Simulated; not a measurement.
**HfSi3B2: candidate structures**

Which of 2 starting structures gives the lowest energy for HfSi3B2? Each is relaxed alike.

Computed with an electronic-structure code (DFT PBE, scalar-relativistic, plane waves, PAW, unless a step's input says otherwise).

### Step 1. The starting structure

The structure is hexagonal, space group P6/mmm (No. 191). The conventional cell has a = 5.239 Å, b = 5.239 Å, c = 3.190 Å, α = 90.00°, β = 90.00°, γ = 120.00°. Hf (site symmetry 6/mmm) has 6 B at 3.02 Å and 12 Si at 3.07 Å and 2 Hf at 3.19 Å in its first shell of neighbours. Si (site symmetry mmm) is surrounded by 4 B at 2.20 Å and 4 Si at 2.62 Å and 4 Hf at 3.07 Å. B (site symmetry -6m2) has 6 Si at 2.20 Å and 3 B at 3.02 Å and 3 Hf at 3.02 Å in its first shell of neighbours.

Coordinates:

```cif
data_structure
_symmetry_space_group_name_H-M 'P 1'
_symmetry_Int_Tables_number 1
_cell_length_a 5.2388
_cell_length_b 5.2388
_cell_length_c 3.1900
_cell_angle_alpha 90.000
_cell_angle_beta 90.000
_cell_angle_gamma 120.000
_cell_volume 75.82
loop_
_atom_site_label
_atom_site_type_symbol
_atom_site_fract_x
_atom_site_fract_y
_atom_site_fract_z
_atom_site_occupancy
Hf1 Hf 0.00000 0.00000 0.00000 1
Si1 Si 0.50000 0.00000 0.50000 1
Si2 Si 0.50000 0.50000 0.50000 1
Si3 Si 0.00000 0.50000 0.50000 1
B1 B 0.33333 0.66667 0.00000 1
B2 B 0.66667 0.33333 0.00000 1
```

This is candidate A: ScCo3B2 type (P6/mmm, No. 191).

### Step 2. Quick check of gap, pressure and forces (candidate A)

File input.yaml:

```yaml
crystal:
  lattice:
    - [5.2388273983, 0.0, 0.0]
    - [-2.6194136991, 4.5369576129, 0.0]
    - [0.0, 0.0, 3.1900156836]
  atoms:
    - { symbol: Hf, position: [0.0, 0.0, 0.0] }
    - { symbol: Si, position: [0.5, 0.0, 0.5] }
    - { symbol: Si, position: [0.5, 0.5, 0.5] }
    - { symbol: Si, position: [0.0, 0.5, 0.5] }
    - { symbol: B, position: [0.3333333333, 0.6666666667, 0.0] }
    - { symbol: B, position: [0.6666666667, 0.3333333333, 0.0] }
basis:
  ecutwfc: 420
kpoints:
  mp_grid: { grid: [6, 6, 6] }
hamiltonian:
  xc: pbe
scf:
  occupations: { method: gaussian, width: 0.1 }
  lower_state_search: "off"
output:
  forces: true
  stress: true
  eigenvalues: true
```

Command:

```
> dft run input.yaml --threads 1 --pin off --max-ram 2560MiB --backend cpu --events-out ev --progress --plain --runs-dir out
```

Standard output (excerpt; [...] marks lines left out):

```text
[...]
SCF converged after 7 iterations
Free energy (F): -17938.410090 eV
[...]
E sigma→0 (E₀):  -17938.398091 eV
Entropy (-TS):   -0.023999 eV (-4.000 meV/atom)
Fermi energy:    14.208504 eV
[...]
--- Forces (eV/Å), atoms counted from 1 ---
  atom   1  Hf     0.00000000     0.00000000     0.00000000
  atom   2  Si     0.00000000     0.00000000     0.00000000
  atom   3  Si     0.00000000    -0.00000000     0.00000000
  atom   4  Si     0.00000000     0.00000000     0.00000000
  atom   5  B      0.00000000    -0.00000000     0.00000000
  atom   6  B     -0.00000000     0.00000000     0.00000000
[...]
--- Stress (GPa, compression-positive) ---
       -7.598573      -0.000000       0.000000
       -0.000000      -7.598573       0.000000
        0.000000       0.000000      -8.229138
  P = ⅓ Tr σ = -7.8088 GPa (-78.088 kbar)
--- Band table (eV; the first three rows and the last of 28) ---
  k-point 0: bands = ["-48.3729", "-17.1111", "-17.1111", "-16.6407", "-0.4293", "1.5864", "1.5941", "1.6525", "1.6525", "1.6734", "1.6734", "1.7198", "4.3568", "5.5539", "5.5539", "8.8797", "8.8797", "10.7788", "10.9026", "13.8375", "14.5179", "16.4980", "16.4980", "16.8669", "16.9857", [...]
[...]
```

It took 4 s on 1 thread of Arm Neoverse V2, shared host; peak memory 0.36 GiB.

The probe gives pressure -7.8 GPa, largest force 0.00 eV/Å, gap on this mesh none (metal). With stress or forces this large, a rough relaxation on a coarse mesh goes ahead of the careful one.

### Step 3. A loose first relaxation (candidate A)

Changes to input.yaml since step 2:

```diff
@@ -25 +25,6 @@
   eigenvalues: true
+relax:
+  adjacent_minimum: "off"
+  f_tol: 0.04
+  max_steps: 70
+  cell: { stress_tol: 0.4 }
```

Command:

```
> dft run input.yaml --threads 1 --pin off --max-ram 2560MiB --backend cpu --events-out ev --progress --plain --runs-dir out
```

Standard output:

```text
Warning: RAYON_NUM_THREADS=1 ignored (pool sized by the plan → 1); use --threads N
Engine: dft, aarch64-unknown-linux-gnu
Pseudopotentials: kind: paw
Pseudopotential: Hf, paw, valence charge 26, recommended cutoff 420 eV (normal), Hf.paw
Pseudopotential: Si, paw, valence charge 4, recommended cutoff 420 eV (normal), Si.paw
Pseudopotential: B, paw, valence charge 3, recommended cutoff 420 eV (normal), B.paw
Functional definition: PBE
  parameter kappa = 0.804
  parameter beta = 0.06672455060314922
  exchange = pbe_x(kappa = kappa, mu = beta*pi^2/3)
  correlation = pbe_c(beta = beta)
Crystal: 6 atoms, lattice volume = 75.821 Å³
Basis set: ecut = 420 eV, 1505 PW (Γ), exchange–correlation on 72×72×48 points (8 copies of the dense FFT grid, shifted against one another)
Bands: 28, of which v1, the nominal top of the filled ones, is band 22 counted from 1 (21 counted from 0)
Symmetry: 24 space group operations
Space group: P6/mmm (ITA 191), of the structure as read, at distance tolerance 4.2e-5 Å
k-points: 28 of 216
Non-local potential: Hf, projectors of the file, l = 0: 3, l = 1: 2, l = 2: 2, l = 3: 3
Non-local potential: Si, projectors of the file, l = 0: 2, l = 1: 2, l = 2: 2
Non-local potential: B, projectors of the file, l = 0: 2, l = 1: 2, l = 2: 1
PAW form: soft (Blöchl's): semilocal exchange-correlation on the pseudo side does not see the compensation charge
PAW one-centre angular grid: Hf, 590 points (default); XC on 64 Gauss nodes
PAW one-centre angular grid: Si, 110 points (default); XC on 64 Gauss nodes
PAW one-centre angular grid: B, 110 points (default); XC on 64 Gauss nodes
Initial density: superposition of atomic densities (neutral atoms: chi_scale 0, normalization atom), corrected by the library's trained network
Initial wavefunctions: pseudopotential atomic-orbital guess
Functional: x = pbe(κ = 0.804, μ = 0.2195149727645171), c = pbe(β = 0.06672455060314922)
SCF iter   1: F=—  HF=-17938.439814 eV  |F-HF|=—  |Δ(HF+E_count)|=         —  Δρ=7.86e-3  dr2=1.82e-1  ethr=1.77e-3  ⟨swp⟩=5.5  Hψ=3319  notcnv=0
preconditioner: auto → Kerker (q_TF=auto, 2.492 Å⁻¹)  [metal: Δε(μ)=0.055 eV  Ē_g=10.566 eV  σ=0.100 eV  W_gap=0.29  n_scr=26 (ndim 8)  ℏωp=25.6 eV  f_vac=0.000  D(μ)=4.30/eV (n_scr^D=44)]
SCF iter   2: F=—  HF=-17938.414940 eV  |F-HF|=—  |Δ(HF+E_count)|=   2.49e-2  Δρ=3.17e-3  dr2=2.45e-2  ethr=4.13e-4  ⟨swp⟩=1.0  Hψ=1009  notcnv=0
SCF iter   3: F=—  HF=-17938.410898 eV  |F-HF|=—  |Δ(HF+E_count)|=   4.04e-3  Δρ=1.15e-3  dr2=1.93e-3  ethr=5.57e-5  ⟨swp⟩=2.0  Hψ=1199  notcnv=0  defer=2
SCF iter   4: F=—  HF=-17938.410226 eV  |F-HF|=—  |Δ(HF+E_count)|=   6.72e-4  Δρ=7.66e-4  dr2=4.70e-4  ethr=4.40e-6  ⟨swp⟩=2.0  Hψ=1354  notcnv=0  defer=2
SCF iter   5: F=—  HF=-17938.410102 eV  |F-HF|=—  |Δ(HF+E_count)|=   1.24e-4  Δρ=1.23e-4  dr2=1.45e-5  ethr=1.07e-6  ⟨swp⟩=2.6  Hψ=1350  notcnv=0  defer=2
SCF iter   6: F=—  HF=-17938.410091 eV  |F-HF|=—  |Δ(HF+E_count)|=   1.14e-5  Δρ=3.05e-5  dr2=8.97e-7  ethr=3.29e-8  ⟨swp⟩=2.0  Hψ=1369  notcnv=0  defer=6
SCF iter   7: F=-17938.410090 eV  HF=-17938.410090 eV  |F-HF|=5.68e-8  |Δ(HF+E_count)|=   2.38e-7  Δρ=7.15e-6  dr2=8.14e-8  ethr=2.27e-10  ⟨swp⟩=8.1  Hψ=3546  notcnv=0
SCF 1 converged in 7 iterations: F = -17938.410090 eV  dr2 = 8.14e-8
relax step   1: F+E_penalty+E_count = -17938.41009032 eV  Δ(F+E_penalty+E_count) = +0.000e0 eV  max|allowed force component| = 2.236e-17 eV/Å  Δτ_max = 0.0000 Å  P = -7.809 GPa  Ω = 75.821 Å³  (7 SCF iters, dr2 threshold 1.00e-7 eV, accepted)
Crystal: 6 atoms, lattice volume = 72.418 Å³
Basis set: ecut = 420 eV, 1409 PW (Γ), exchange–correlation on 72×72×48 points (8 copies of the dense FFT grid, shifted against one another)
Initial density: handed on by an earlier stage of this run
Initial wavefunctions: those handed on with the density
iter 1 solved again at ethr=6.06e-5 eV; its pass at ethr=3.10e-3 eV (dr2=2.67e-2 eV) is discarded
SCF iter   1: F=—  HF=-17938.533637 eV  |F-HF|=—  |Δ(HF+E_count)|=         —  Δρ=4.95e-3  dr2=2.68e-2  ethr=6.06e-5  ⟨swp⟩=1.0  Hψ=4039  notcnv=0
preconditioner: auto → Kerker (q_TF=auto, 2.511 Å⁻¹)  [metal: Δε(μ)=0.049 eV  Ē_g=10.713 eV  σ=0.100 eV  W_gap=0.27  n_scr=26 (ndim 8)  ℏωp=26.2 eV  f_vac=0.000  D(μ)=5.56/eV (n_scr^D=56)]
SCF iter   2: F=—  HF=-17938.527120 eV  |F-HF|=—  |Δ(HF+E_count)|=   6.52e-3  Δρ=2.16e-3  dr2=4.65e-3  ethr=6.06e-5  ⟨swp⟩=2.2  Hψ=1049  notcnv=0
SCF iter   3: F=—  HF=-17938.525687 eV  |F-HF|=—  |Δ(HF+E_count)|=   1.43e-3  Δρ=4.56e-4  dr2=1.31e-4  ethr=1.06e-5  ⟨swp⟩=2.1  Hψ=1238  notcnv=0
SCF iter   4: F=—  HF=-17938.525548 eV  |F-HF|=—  |Δ(HF+E_count)|=   1.39e-4  Δρ=2.59e-4  dr2=5.15e-5  ethr=2.98e-7  ⟨swp⟩=2.0  Hψ=1392  notcnv=0
SCF iter   5: F=—  HF=-17938.525522 eV  |F-HF|=—  |Δ(HF+E_count)|=   2.63e-5  Δρ=9.37e-5  dr2=5.64e-6  ethr=1.17e-7  ⟨swp⟩=2.3  Hψ=1365  notcnv=0
SCF iter   6: F=-17938.525519 eV  HF=-17938.525520 eV  |F-HF|=1.00e-7  |Δ(HF+E_count)|=   2.32e-6  Δρ=1.65e-5  dr2=1.72e-7  ethr=1.36e-9  ⟨swp⟩=3.5  Hψ=3437  notcnv=0
SCF 2 converged in 6 iterations: F = -17938.525519 eV  dr2 = 1.72e-7
relax step   2: F+E_penalty+E_count = -17938.52551947 eV  Δ(F+E_penalty+E_count) = -1.154e-1 eV  max|allowed force component| = 1.156e-17 eV/Å  Δτ_max = 0.0000 Å  P = -2.721 GPa  Ω = 72.418 Å³  energy of the carried Pulay correction = +1.752e-3 eV  (6 SCF iters, dr2 threshold 6.00e-7 eV, accepted)
Crystal: 6 atoms, lattice volume = 70.062 Å³
Basis set: ecut = 420 eV, 1361 PW (Γ), exchange–correlation on 72×72×48 points (8 copies of the dense FFT grid, shifted against one another)
iter 1 solved again at ethr=2.70e-5 eV; its pass at ethr=3.10e-3 eV (dr2=1.19e-2 eV) is discarded
SCF iter   1: F=—  HF=-17938.551541 eV  |F-HF|=—  |Δ(HF+E_count)|=         —  Δρ=3.83e-3  dr2=1.16e-2  ethr=2.70e-5  ⟨swp⟩=1.1  Hψ=4231  notcnv=0
preconditioner: auto → Kerker (q_TF=auto, 2.525 Å⁻¹)  [metal: Δε(μ)=0.032 eV  Ē_g=10.883 eV  σ=0.100 eV  W_gap=0.18  n_scr=26 (ndim 8)  ℏωp=26.6 eV  f_vac=0.000  D(μ)=4.63/eV (n_scr^D=44)]
SCF iter   2: F=—  HF=-17938.548824 eV  |F-HF|=—  |Δ(HF+E_count)|=   2.72e-3  Δρ=2.10e-3  dr2=3.43e-3  ethr=2.64e-5  ⟨swp⟩=1.1  Hψ=804  notcnv=0
SCF iter   3: F=—  HF=-17938.547826 eV  |F-HF|=—  |Δ(HF+E_count)|=   9.98e-4  Δρ=4.53e-4  dr2=1.77e-4  ethr=7.79e-6  ⟨swp⟩=2.0  Hψ=1269  notcnv=0
SCF iter   4: F=—  HF=-17938.547616 eV  |F-HF|=—  |Δ(HF+E_count)|=   2.10e-4  Δρ=2.46e-4  dr2=4.27e-5  ethr=4.03e-7  ⟨swp⟩=2.0  Hψ=1390  notcnv=0
SCF iter   5: F=—  HF=-17938.547599 eV  |F-HF|=—  |Δ(HF+E_count)|=   1.66e-5  Δρ=5.30e-5  dr2=1.80e-6  ethr=9.70e-8  ⟨swp⟩=2.8  Hψ=1374  notcnv=0
SCF iter   6: F=-17938.547598 eV  HF=-17938.547598 eV  |F-HF|=4.71e-8  |Δ(HF+E_count)|=   9.84e-7  Δρ=1.17e-5  dr2=8.01e-8  ethr=1.36e-9  ⟨swp⟩=6.0  Hψ=3654  notcnv=0
SCF 3 converged in 6 iterations: F = -17938.547598 eV  dr2 = 8.01e-8
relax step   3: F+E_penalty+E_count = -17938.54759805 eV  Δ(F+E_penalty+E_count) = -2.208e-2 eV  max|allowed force component| = 7.710e-18 eV/Å  Δτ_max = 0.0000 Å  P = +0.240 GPa  Ω = 70.062 Å³  energy of the carried Pulay correction = +3.006e-3 eV  (6 SCF iters, dr2 threshold 6.00e-7 eV, accepted)
Crystal: 6 atoms, lattice volume = 70.410 Å³
iter 1 solved again at ethr=1.09e-6 eV; its pass at ethr=3.10e-3 eV (dr2=4.82e-4 eV) is discarded
SCF iter   1: F=—  HF=-17938.549320 eV  |F-HF|=—  |Δ(HF+E_count)|=         —  Δρ=8.61e-4  dr2=4.94e-4  ethr=1.09e-6  ⟨swp⟩=2.1  Hψ=4098  notcnv=0
preconditioner: auto → Kerker (q_TF=auto, 2.523 Å⁻¹)  [metal: Δε(μ)=0.049 eV  Ē_g=10.863 eV  σ=0.100 eV  W_gap=0.26  n_scr=26 (ndim 8)  ℏωp=26.6 eV  f_vac=0.000  D(μ)=4.93/eV (n_scr^D=56)]
SCF iter   2: F=—  HF=-17938.549188 eV  |F-HF|=—  |Δ(HF+E_count)|=   1.32e-4  Δρ=5.20e-4  dr2=1.88e-4  ethr=1.09e-6  ⟨swp⟩=1.0  Hψ=784  notcnv=0
SCF iter   3: F=—  HF=-17938.549124 eV  |F-HF|=—  |Δ(HF+E_count)|=   6.43e-5  Δρ=5.01e-5  dr2=1.89e-6  ethr=4.27e-7  ⟨swp⟩=2.6  Hψ=1292  notcnv=0
SCF iter   4: F=—  HF=-17938.549124 eV  |F-HF|=—  |Δ(HF+E_count)|=   2.08e-7  Δρ=2.26e-5  dr2=3.20e-7  ethr=1.36e-9  ⟨swp⟩=6.2  Hψ=3714  notcnv=0
SCF iter   5: F=-17938.549123 eV  HF=-17938.549123 eV  |F-HF|=1.08e-9  |Δ(HF+E_count)|=   4.61e-7  Δρ=1.01e-5  dr2=3.36e-8  ethr=7.26e-10  ⟨swp⟩=4.5  Hψ=2953  notcnv=0
SCF 4 converged in 5 iterations: F = -17938.549123 eV  dr2 = 3.36e-8
relax step   4: F+E_penalty+E_count = -17938.54912340 eV  Δ(F+E_penalty+E_count) = -1.525e-3 eV  max|allowed force component| = 3.701e-17 eV/Å  Δτ_max = 0.0000 Å  P = -0.011 GPa  Ω = 70.410 Å³  energy of the carried Pulay correction = +2.820e-3 eV  (5 SCF iters, dr2 threshold 6.00e-7 eV, accepted)
Initial wavefunctions: pseudopotential atomic-orbital guess (no wavefunctions were taken with the density)
iter 1 solved again at ethr=1.79e-7 eV; its pass at ethr=3.10e-3 eV (dr2=7.86e-5 eV) is discarded
SCF iter   1: F=—  HF=-17938.546982 eV  |F-HF|=—  |Δ(HF+E_count)|=         —  Δρ=9.51e-5  dr2=7.14e-7  ethr=1.79e-7  ⟨swp⟩=3.0  Hψ=5335  notcnv=0
preconditioner: auto → Kerker (q_TF=auto, 2.523 Å⁻¹)  [metal: Δε(μ)=0.050 eV  Ē_g=10.863 eV  σ=0.100 eV  W_gap=0.27  n_scr=26 (ndim 8)  ℏωp=26.6 eV  f_vac=0.000  D(μ)=4.93/eV (n_scr^D=56)]
SCF iter   2: F=—  HF=-17938.546951 eV  |F-HF|=—  |Δ(HF+E_count)|=   3.15e-5  Δρ=6.08e-5  dr2=9.52e-7  ethr=1.62e-9  ⟨swp⟩=2.9  Hψ=1518  notcnv=0
SCF iter   3: F=—  HF=-17938.546951 eV  |F-HF|=—  |Δ(HF+E_count)|=   5.32e-7  Δρ=3.48e-5  dr2=1.72e-7  ethr=1.62e-9  ⟨swp⟩=2.0  Hψ=1326  notcnv=0
SCF iter   4: F=—  HF=-17938.546952 eV  |F-HF|=—  |Δ(HF+E_count)|=   4.27e-7  Δρ=7.01e-6  dr2=6.96e-9  ethr=3.91e-10  ⟨swp⟩=2.0  Hψ=1257  notcnv=0
SCF iter   5: F=-17938.546952 eV  HF=-17938.546952 eV  |F-HF|=4.29e-10  |Δ(HF+E_count)|=   1.80e-8  Δρ=1.34e-6  dr2=3.18e-10  ethr=8.73e-12  ⟨swp⟩=4.4  Hψ=2835  notcnv=0
SCF 5 converged in 5 iterations: F = -17938.546952 eV  dr2 = 3.18e-10
relax step   5: F+E_penalty+E_count = -17938.54695171 eV  Δ(F+E_penalty+E_count) = +2.172e-3 eV  max|allowed force component| = 2.621e-17 eV/Å  Δτ_max = 0.0000 Å  P = -0.043 GPa  Ω = 70.410 Å³  stress off target by 5.75e-2 GPa  SCF on the basis re-selected at this cell (its energy is not comparable with the rows above)  (5 SCF iters)
basis re-selected at this cell: Δ(F+E_penalty+E_count) = +2.172e-3 eV, ΔP = -0.032 GPa vs the last step (what re-selecting the basis moved, of the pressure what is left beyond the Pulay correction that the steps carried, after the strain that the cell walked since its last selection, with what the two solves' SCF thresholds leave and, on support functions, any second-order correction that the steps lacked; it is no measure of the basis error at this ecutwfc). This SCF's stress stands 5.75e-2 GPa from its target on what of the cell is left free (relax.cell.stress_tol is 4.00e-1 GPa) and its largest allowed force component is 2.62e-17 eV/Å (relax.f_tol is 4.00e-2 eV/Å): within both
SCF converged after 5 iterations
Free energy (F): -17938.546952 eV
Harris-Foulkes:  -17938.546952 eV  (|F-HF|=4.29e-10)
Internal energy: -17938.522310 eV  (E = F + TS)
E sigma→0 (E₀):  -17938.534631 eV
Entropy (-TS):   -0.024642 eV (-4.107 meV/atom)
Fermi energy:    15.585148 eV
--- Per-component energies (eV) ---
  E_band       = 68.905967
  E_kinetic    = 655.040583
  E_local      = -6727.740242  (includes V_loc(G=0)·N_el)
  E_nonlocal   = -1148.498233
  E_hartree    = 3183.348436
  E_xc         = -535.743696
  E_vxc        = -491.042070  (∫ρ·V_xc dr)
  E_paw        = -8620.765531  (= ΣΔE_a)
  E_vpaw       = 1414.448836  (= ΣTr[D̂ρ^β])
  E_aug_tail   = 0.000011  (compensation charges beyond the density's cutoff)
  E_ewald      = -4744.163638
  E_smearing   = -0.024642  (= −TS)
  E_closure    = -0.000000  (closes the sum)
  Σ components = -17938.546952   (vs F -17938.546952, Δ=0.00e0)
--- Forces (eV/Å), atoms counted from 1 ---
  atom   1  Hf     0.00000000     0.00000000     0.00000000
  atom   2  Si     0.00000000    -0.00000000     0.00000000
  atom   3  Si     0.00000000    -0.00000000     0.00000000
  atom   4  Si     0.00000000    -0.00000000     0.00000000
  atom   5  B     -0.00000000    -0.00000000     0.00000000
  atom   6  B      0.00000000     0.00000000     0.00000000
  max |Σ_I F_I| component: 9.25e-18 eV/Å
--- Stress (GPa, compression-positive) ---
       -0.057512       0.000000       0.000000
        0.000000      -0.057512       0.000000
        0.000000       0.000000      -0.013648
  P = ⅓ Tr σ = -0.0429 GPa (-0.429 kbar)
--- Band table (eV; the first three rows and the last of 28) ---
  k-point 0: bands = ["-46.8556", "-15.6321", "-15.6321", "-15.1625", "0.1777", "3.1017", "3.1183", "3.1736", "3.1736", "3.1887", "3.1887", "3.2363", "5.2630", "6.5737", "6.5737", "9.9358", "9.9358", "11.6185", "11.8759", "14.7393", "15.5222", "17.6469", "17.6469", "18.5508", "18.7104", "18.7104", "19.1473", "19.1473"]
  k-point 1: bands = ["-46.8506", "-15.6192", "-15.6192", "-15.2733", "0.5552", "3.1058", "3.1187", "3.1691", "3.1691", "3.1965", "3.1965", "3.2243", "5.5459", "6.9655", "6.9655", "9.1902", "10.0756", "10.0756", "12.9121", "13.1609", "16.2233", "16.2233", "16.2417", "16.2417", "17.3430", "18.8988", "18.8988", "19.8362"]
  k-point 2: bands = ["-46.8406", "-15.5933", "-15.5933", "-15.4887", "1.6411", "3.1126", "3.1196", "3.1608", "3.1608", "3.2057", "3.2127", "3.2127", "6.2427", "6.3387", "8.1116", "8.1116", "10.3793", "10.3793", "10.8104", "12.9574", "12.9574", "14.7785", "14.8279", "14.8279", "18.7656", "19.2432", "19.2432", "21.0291"]
  k-point 27: bands = ["-46.8356", "-15.5915", "-15.5842", "-15.5842", "3.1164", "3.1196", "3.1508", "3.1508", "3.1921", "3.2182", "3.2182", "4.2436", "4.2436", "6.0545", "6.0545", "8.8092", "8.8354", "11.7648", "11.7648", "13.2444", "13.2444", "16.3160", "16.8346", "16.9219", "17.7277", "17.7277", "18.3147", "18.3147"]
--- Relaxed structure (4 steps of the walk, 4 accepted, 1 SCFs on fresh bases) ---
  F+E_penalty+E_count = -17938.54695171 eV   max|allowed force component| = 2.621e-17 eV/Å   (the final SCF, on the basis selected at the relaxed cell)
  cell:  # Å, volume = 70.4103 Å³
    - [5.065734772776653, -2.7913743946436343e-11, 0.0]
    - [-2.5328673863641527, 4.387055002072729, 0.0]
    - [0.0, 0.0, 3.168258763180715]
  atoms:
    - { symbol: Hf, position: [5.1003493221519e-35, -1.2860229283932026e-35, 0.0] }
    - { symbol: Si, position: [0.5, 4.0389678347315804e-28, 0.49999999999999994] }
    - { symbol: Si, position: [0.5, 0.4999999999999999, 0.49999999999999994] }
    - { symbol: Si, position: [-2.7755575615628914e-17, 0.49999999999999994, 0.49999999999999994] }
    - { symbol: B, position: [0.3333333333333333, 0.6666666666666666, 0.0] }
    - { symbol: B, position: [0.6666666666666667, 0.3333333333333333, 0.0] }
```

Wall time 21 s (1 thread of Arm Neoverse V2, shared host); peak memory 0.38 GiB.

Step by step:

```csv
step,E - E(step 1) (eV/cell),largest force component (eV/Å),pressure (GPa),volume (Å³)
1,0.0000,0.0000,-7.81,75.82
2,-0.1154,0.0000,-2.72,72.42
3,-0.1375,0.0000,0.24,70.06
4,-0.1390,0.0000,-0.01,70.41
5,-0.1369,0.0000,-0.04,70.41
```

Step 1 is the start. Step 5 repeats the geometry before it on a plane-wave basis chosen anew for that cell, so its energy need not be comparable with the rows above.

|  | before | after | change |
| --- | --- | --- | --- |
| a (Å) | 5.239 | 5.066 | -3.3 % |
| b (Å) | 5.239 | 5.066 | -3.3 % |
| c (Å) | 3.190 | 3.168 | -0.7 % |
| volume (Å³/atom) | 12.64 | 11.74 | -7.1 % |
| shortest distance (Å) | 2.198 | 2.156 | -1.9 % |
| space group (0.01 Å) | P6/mmm | P6/mmm | same |

The run keeps the 24 symmetry operations of the start, so it could not have lowered the symmetry.

[end of part 1 of 4]
